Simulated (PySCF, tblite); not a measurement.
# C₅H₁₀GeN₂: geometry, infrared bands and NMR shifts

Wanted: the infrared bands and NMR shifts of C₅H₁₀GeN₂ (`C[C@@H]1[C@H](C#N)C[N]1[GeH3]`), by calculation.

Computed with tblite 0.8.0 and PySCF 2.14.0, with density-fitted response routines of our own, on a single molecule in the gas phase. Atoms count from 0, in the outputs and in this text.

**1. The starting structure**

18 atoms, charge 0, multiplicity 1; geometry from: force field or distance geometry start.

Bonds of the start (Å): C0–C1 1.49, C1–C2 1.52, C2–C3 1.43, C3–N4 1.18, C2–C5 1.52, C5–N6 1.47, N6–Ge7 1.86, N6–C1 1.46, C0–H8 1.10, C0–H9 1.12, C0–H10 1.12, C1–H11 1.10, C2–H12 1.10, C5–H13 1.10, C5–H14 1.10, Ge7–H15 1.54, Ge7–H16 1.56, Ge7–H17 1.55.

**2. Geometry optimisation with GFN2-xTB**

Job settings and geometry (Å):

```
{"job": {"kind": "relax", "xc": "GFN2-xTB", "basis": "xTB"}, "charge": 0, "multiplicity": 1}
C     -1.147200     1.530800     0.219800
C     -0.341700     0.586200    -0.596800
C     -1.117000    -0.645100    -1.034900
C     -1.920700    -1.223000     0.002200
N     -2.575300    -1.694800     0.865300
C      0.276100    -1.249100    -0.999200
N      0.489000    -0.359300     0.150100
Ge     2.297600     0.039700     0.266000
H     -0.581200     2.115300     0.961400
H     -1.588200     2.281000    -0.491900
H     -2.034000     1.011800     0.659300
H      0.233000     1.083100    -1.390700
H     -1.584500    -0.567400    -2.025200
H      0.297000    -2.323900    -0.756300
H      0.868200    -0.902900    -1.856600
H      2.623200     1.287300    -0.582800
H      3.044300    -1.155600    -0.402400
H      2.752600     0.192100     1.736500
```

On the command line:

```
> OMP_NUM_THREADS=1 python probes_run.py task.json out
```

One launch serves the whole session: the jobs run in the order shown.

The program printed:

```text
step      E/eV     max force
  0    -638.92060    4.419
  1    -638.63350   16.141
  2    -639.28558    1.532
  3    -639.36262    1.011
  4    -639.46267    0.584
  5    -639.49397    0.519
  6    -639.52496    0.393
  7    -639.55548    0.411
  8    -639.59249    0.462
  9    -639.62078    0.421
 10    -639.64056    0.327
 11    -639.65826    0.337
 12    -639.67825    0.323
 13    -639.69871    0.351
 14    -639.71884    0.408
 15    -639.74007    0.393
 16    -639.76597    0.430
 17    -639.79504    0.358
 18    -639.81772    0.335
 19    -639.83421    0.320
 20    -639.84920    0.350
 21    -639.86394    0.316
 22    -639.87573    0.290
 23    -639.88334    0.208
 24    -639.88907    0.195
 25    -639.89498    0.234
 26    -639.90183    0.284
 27    -639.90777    0.238
 28    -639.91166    0.189
 29    -639.91534    0.157
 30    -639.92003    0.160
 31    -639.92743    0.240
 32    -639.93610    0.275
 33    -639.94451    0.261
 34    -639.95374    0.311
 35    -639.96202    0.379
 36    -639.96600    0.383
 37    -639.97782    0.205
 38    -639.98465    0.157
 39    -639.99515    0.160
 40    -639.99994    0.195
 41    -640.00715    0.180
 42    -640.01223    0.151
 43    -640.01583    0.130
 44    -640.01900    0.132
 45    -640.02184    0.138
 46    -640.02428    0.119
 47    -640.02595    0.098
 48    -640.02741    0.106
 49    -640.02898    0.118
 50    -640.03081    0.128
 51    -640.03296    0.121
 52    -640.03552    0.170
 53    -640.03814    0.119
 54    -640.04052    0.116
 55    -640.04246    0.096
 56    -640.04439    0.106
 57    -640.04623    0.087
 58    -640.04787    0.097
 59    -640.04889    0.087
 60    -640.04978    0.074
 61    -640.05073    0.082
 62    -640.05178    0.077
 63    -640.05264    0.052
 64    -640.05318    0.053
 65    -640.05363    0.054
 66    -640.05422    0.074
 67    -640.05501    0.086
 68    -640.05586    0.078
 69    -640.05658    0.057
 70    -640.05716    0.060
 71    -640.05786    0.080
 72    -640.05885    0.096
 73    -640.06018    0.082
 74    -640.06099    0.056
 75    -640.06151    0.051
 76    -640.06183    0.051
 77    -640.06210    0.035
 78    -640.06236    0.041
 79    -640.06262    0.045
 80    -640.06289    0.042
 81    -640.06312    0.034
 82    -640.06333    0.037
 83    -640.06353    0.034
 84    -640.06377    0.042
 85    -640.06405    0.045
 86    -640.06442    0.049
 87    -640.06487    0.056
 88    -640.06535    0.057
 89    -640.06583    0.045
 90    -640.06633    0.044
 91    -640.06685    0.051
 92    -640.06728    0.036
 93    -640.06756    0.038
 94    -640.06775    0.042
 95    -640.06791    0.041
 96    -640.06811    0.038
 97    -640.06832    0.034
 98    -640.06854    0.030
 99    -640.06868    0.040
100    -640.06880    0.040
101    -640.06891    0.030
102    -640.06903    0.028
103    -640.06916    0.034
104    -640.06930    0.064
105    -640.06940    0.086
106    -640.06954    0.023
107    -640.06965    0.032
108    -640.06973    0.020
109    -640.06981    0.025
110    -640.06991    0.027
111    -640.06998    0.022
112    -640.07002    0.013
113    -640.07004    0.011
114    -640.07005    0.013
115    -640.07007    0.016
116    -640.07009    0.013
117    -640.07010    0.008
```

Along the way: (not every step is listed) (the energy doesn't fall at every step)

```csv
step,energy from step 0 (eV),largest force (eV/Å)
0,0.0000,4.4186
1,0.2871,16.1410
2,-0.3650,1.5315
3,-0.4420,1.0107
4,-0.5421,0.5842
5,-0.5734,0.5193
6,-0.6044,0.3926
7,-0.6349,0.4107
8,-0.6719,0.4622
18,-0.8971,0.3354
28,-0.9911,0.1885
38,-1.0640,0.1574
48,-1.1068,0.1056
58,-1.1273,0.0974
68,-1.1353,0.0782
78,-1.1418,0.0407
88,-1.1447,0.0574
98,-1.1479,0.0303
108,-1.1491,0.0195
112,-1.1494,0.0125
113,-1.1494,0.0108
114,-1.1495,0.0132
115,-1.1495,0.0159
116,-1.1495,0.0133
117,-1.1495,0.0085
```

Distances of close pairs at the start and the end, largest changes first:

| bond | before (Å) | after (Å) | change (Å) |
| --- | --- | --- | --- |
| Ge7–H16 | 1.560 | 1.492 | -0.068 |
| Ge7–H15 | 1.544 | 1.491 | -0.052 |
| N6–Ge7 | 1.856 | 1.810 | -0.046 |
| Ge7–H17 | 1.547 | 1.509 | -0.038 |
| C3–N4 | 1.182 | 1.144 | -0.037 |
| C0–H9 | 1.124 | 1.088 | -0.036 |
| C0–C1 | 1.486 | 1.519 | +0.033 |
| C1–C2 | 1.520 | 1.550 | +0.030 |

The end geometry stands in the next job.

**3. Harmonic vibrations with GFN2-xTB**

Job settings and geometry (Å):

```
{"job": {"kind": "ir", "xc": "GFN2-xTB", "basis": "xTB"}, "charge": 0, "multiplicity": 1}
C     -0.826862     1.313265     0.428222
C     -0.383966     0.645000    -0.862362
C     -1.133558    -0.663517    -1.218929
C     -2.274397    -0.994948    -0.419218
N     -3.168003    -1.271255     0.239644
C      0.171435    -1.395931    -0.855398
N      0.864655    -0.112844    -0.777009
Ge     2.342957     0.275329     0.192213
H     -0.123679     2.106441     0.680915
H     -1.821073     1.741597     0.317230
H     -0.847413     0.589378     1.241840
H     -0.364869     1.382158    -1.674072
H     -1.391867    -0.737230    -2.276978
H      0.104595    -1.945385     0.090283
H      0.571434    -2.060915    -1.624921
H      2.720508     1.663888    -0.199882
H      3.359967    -0.723215    -0.249104
H      2.191377     0.194500     1.691108
```

The program printed:

```text
mode    cm-1     km/mol
  1      38.2      3.07
  2     112.3      2.71
  3     130.5      0.92
  4     152.9      7.49
  5     172.3      2.36
  6     209.9      3.68
  7     235.7      1.06
  8     311.1      8.70
  9     356.8      3.12
 10     428.3      4.33
 11     529.5     85.73
 12     535.1     47.37
 13     572.8     44.64
 14     583.0     73.37
 15     744.1      9.60
 16     761.0    343.30
 17     816.1    172.98
 18     832.3     18.18
 19     846.4    120.17
 20     936.9      0.40
 21     983.2     12.50
 22     996.6      1.01
 23    1056.2      8.61
 24    1083.6     17.51
 25    1100.6     30.15
 26    1106.5      4.18
 27    1131.0     42.23
 28    1168.2     27.40
 29    1176.7     38.18
 30    1223.5     15.06
 31    1255.6     27.91
 32    1289.7      8.89
 33    1313.0     16.63
 34    1397.3      9.32
 35    1476.9      4.13
 36    1480.1      3.30
 37    1485.7      1.46
 38    1913.0    289.42
 39    2040.3    316.76
 40    2096.8    416.99
 41    2401.6    217.36
 42    2891.3     35.91
 43    2893.0     64.67
 44    2944.1     53.20
 45    2966.6     22.51
 46    3005.6     30.68
 47    3017.7     27.82
 48    3029.0     22.11
```

Which atoms move in the most intense modes:

```csv
cm⁻¹,km/mol,atoms
530,85.7,"H17 32 %, C3 23 %, H15 17 %"
761,343.3,"H15 41 %, H16 40 %, H17 16 %"
816,173.0,"H15 49 %, H16 30 %, H17 19 %"
846,120.2,"H17 44 %, H16 32 %, H15 13 %"
1913,289.4,H17 93 %
2040,316.8,"H16 49 %, H15 45 %"
2097,417.0,"H15 51 %, H16 47 %"
2402,217.4,"C3 60 %, N4 39 %"
```

**4. Shielding tensors: PBE0/pcSseg-1**

The job, as its differences from that of step 3:

```diff
@@ -1,2 +1,2 @@
-{"job": {"kind": "ir", "xc": "GFN2-xTB", "basis": "xTB"}, "charge": 0, "multiplicity": 1}
+{"job": {"kind": "nmr", "xc": "PBE0", "basis": "pcSseg-1"}, "charge": 0, "multiplicity": 1}
 C     -0.826862     1.313265     0.428222
```

With the program's defaults for keys left out, this is: GIAO PBE0/pcSseg-1 NMR shielding, non-relativistic, gas phase.

The program printed:

```text
coarse grid: 68280 points
cycle   1  E = -2382.0242070349  dE =  4.391e-01  |g| = 9.612e-01  |ddm| = 3.994e+00
cycle   2  E = -2381.8802357507  dE =  1.440e-01  |g| = 1.234e+00  |ddm| = 1.387e+00
cycle   3  E = -2382.0871735678  dE = -2.069e-01  |g| = 3.916e-01  |ddm| = 1.044e+00
cycle   4  E = -2382.1177119973  dE = -3.054e-02  |g| = 8.847e-02  |ddm| = 2.891e-01
cycle   5  E = -2382.1188800928  dE = -1.168e-03  |g| = 2.875e-02  |ddm| = 8.109e-02
cycle   6  E = -2382.1190539778  dE = -1.739e-04  |g| = 5.340e-03  |ddm| = 3.003e-02
cycle   7  E = -2382.1190594228  dE = -5.445e-06  |g| = 9.601e-04  |ddm| = 6.191e-03
final grid: 144784 points
cycle   8  E = -2382.1190770613  dE = -8.696e-08  |g| = 1.003e-03  |ddm| = 3.300e-03
cycle   9  E = -2382.1190769074  dE =  1.538e-07  |g| = 1.354e-03  |ddm| = 1.957e-03
cycle  10  E = -2382.1190772604  dE = -3.529e-07  |g| = 2.410e-04  |ddm| = 1.132e-03
cycle  11  E = -2382.1190772720  dE = -1.167e-08  |g| = 7.052e-05  |ddm| = 1.904e-04
cycle  12  E = -2382.1190772730  dE = -9.786e-10  |g| = 1.393e-05  |ddm| = 5.590e-05
converged SCF energy = -2382.1190772730

GIAO shielding tensors (ppm)
atom      isotropic    diamagn.    paramagn.     s11        s22        s33       span
  0 C      163.475     250.527     -87.051    150.149    161.312    178.965     28.816
  1 C      125.189     245.753    -120.564    106.058    111.611    157.898     51.839
  2 C      162.038     257.647     -95.609    145.246    167.121    173.747     28.501
  3 C       62.649     260.219    -197.570    -54.987    -49.861    292.795    347.782
  4 N      -39.509     340.335    -379.844   -210.255   -190.457    282.184    492.439
  5 C      130.933     245.370    -114.437    112.483    114.243    166.073     53.590
  6 N      243.751     331.642     -87.892    186.007    238.779    306.467    120.461
  7 Ge    1498.009    2756.699   -1258.690   1368.606   1462.427   1662.996    294.390
  8 H       30.385      31.264      -0.879     25.894     29.784     35.476      9.582
  9 H       30.282      30.430      -0.147     25.773     27.824     37.250     11.476
 10 H       29.842      32.532      -2.690     28.064     28.481     32.982      4.918
 11 H       27.558      31.571      -4.013     23.923     26.176     32.576      8.653
 12 H       28.247      29.966      -1.719     23.142     28.000     33.600     10.458
 13 H       27.861      30.733      -2.872     24.317     26.660     32.607      8.290
 14 H       27.614      29.696      -2.082     23.836     25.752     33.254      9.418
 15 H       27.663      29.674      -2.011     20.959     23.096     38.934     17.975
 16 H       27.805      29.166      -1.360     20.860     23.095     39.460     18.600
 17 H       27.128      29.306      -2.179     19.837     23.341     38.206     18.369
```

Wall time 51 s (1 thread of Arm Neoverse V2, shared host); peak memory 0.9 GiB.

The references, computed at this level on geometries of the same kind, shield at (ppm): ¹H TMS 31.72, ¹³C TMS 186.9, ¹⁵N NH3 267.7, ⁷³Ge GeMe4 1331. Their shielding less the atom's gives the shift. The references are single molecules in the gas phase, so shifts against H2O, NH3, PH3, H3PO4 or CFCl3 are not on the usual liquid scales and can be off by tens of ppm. Atoms listed in one row are averaged.

```
        atoms                                       environment  σ (ppm)  δ (ppm)
           C3                                    nitrile carbon     62.6    124.3
           C1                                sp3 CH bonded to N    125.2     61.7
           C5                               sp3 CH2 bonded to N    130.9     56.0
           C2                             sp3 CH α to a nitrile    162.0     24.9
           C0                                     methyl carbon    163.5     23.4
H15, H16, H17               hydrogen on a germanium bonded to N    27.53     4.18
          H11                 hydrogen on an sp3 CH bonded to N    27.56     4.16
          H14                hydrogen on an sp3 CH2 bonded to N    27.61     4.10
          H13                hydrogen on an sp3 CH2 bonded to N    27.86     3.86
          H12              hydrogen on an sp3 CH α to a nitrile    28.25     3.47
  H8, H9, H10                       hydrogen on a methyl carbon    30.17     1.55
           N4                                  nitrile nitrogen    -39.5    307.2
           N6  nitrogen bonded to 2 C, Ge, in a 4-membered ring    243.8     24.0
          Ge7                        germanium bonded to N, 3 H     1498     -167
```

The run also stored atomic charges by several schemes (e):

```
atoms  Mulliken    IAO  Hirshfeld  ESP fit
   C0     -0.21  -0.44      -0.13    -0.64
   C1      0.04   0.03       0.03     0.59
   C2     -0.35  -0.17      -0.01    -0.58
   C3      0.13   0.14       0.09     0.49
   N4     -0.25  -0.25      -0.23    -0.50
   C5      0.17  -0.13      -0.02     0.18
   N6     -0.85  -0.51      -0.19    -0.58
  Ge7      0.45   0.60       0.35     0.32
```

Mayer bond orders: C0–C1 1.06, C1–C2 0.94, C2–C3 0.98, C3–N4 3.04, C2–C5 0.98, C5–N6 0.94, N6–Ge7 0.83, N6–C1 0.90.

Ring of atoms C1, C2, C5, N6: NICS(0) -1.7, NICS(1) 0.5, NICS(1)zz 4.3 ppm (means of both faces).

**5. Summary of results**

```
                                                              quantity                                   value
                             strongest single infrared mode (GFN2-xTB)                   2097 cm⁻¹, 417 km/mol
                                          zero-point energy (GFN2-xTB)                           84.7 kcal/mol
                                ¹³C shifts against TMS (PBE0/pcSseg-1)       124.3, 61.7, 56.0, 24.9, 23.4 ppm
¹H shifts against TMS (PBE0/pcSseg-1, means over atoms taken as alike)  4.18, 4.16, 4.10, 3.86, 3.47, 1.55 ppm
                                ¹⁵N shifts against NH3 (PBE0/pcSseg-1)                         307.2, 24.0 ppm
                             ⁷³Ge shifts against GeMe4 (PBE0/pcSseg-1)                                -167 ppm
```

What this shows: Relaxing lowered the energy by 1.149 eV in 117 steps; the close pair that moved most is Ge7–H16, from 1.560 to 1.492 Å. No mode is imaginary among the 48: a minimum at this level. The strongest single mode, at 2097 cm⁻¹, moves mainly H15 and H16. Unscaled tight-binding wavenumbers are off by several per cent, some by more. Its intensities can rank the bands wrongly. C3 (nitrile carbon) lies farthest downfield among carbon, at 124.3 ppm; typical of a nitrile. At PBE0/pcSseg-1: Shielding is most anisotropic at N4 (span 492 ppm, paramagnetic term -380 ppm). Spin-orbit coupling is left out, which matters for shieldings and couplings at and beside the heavy atoms.
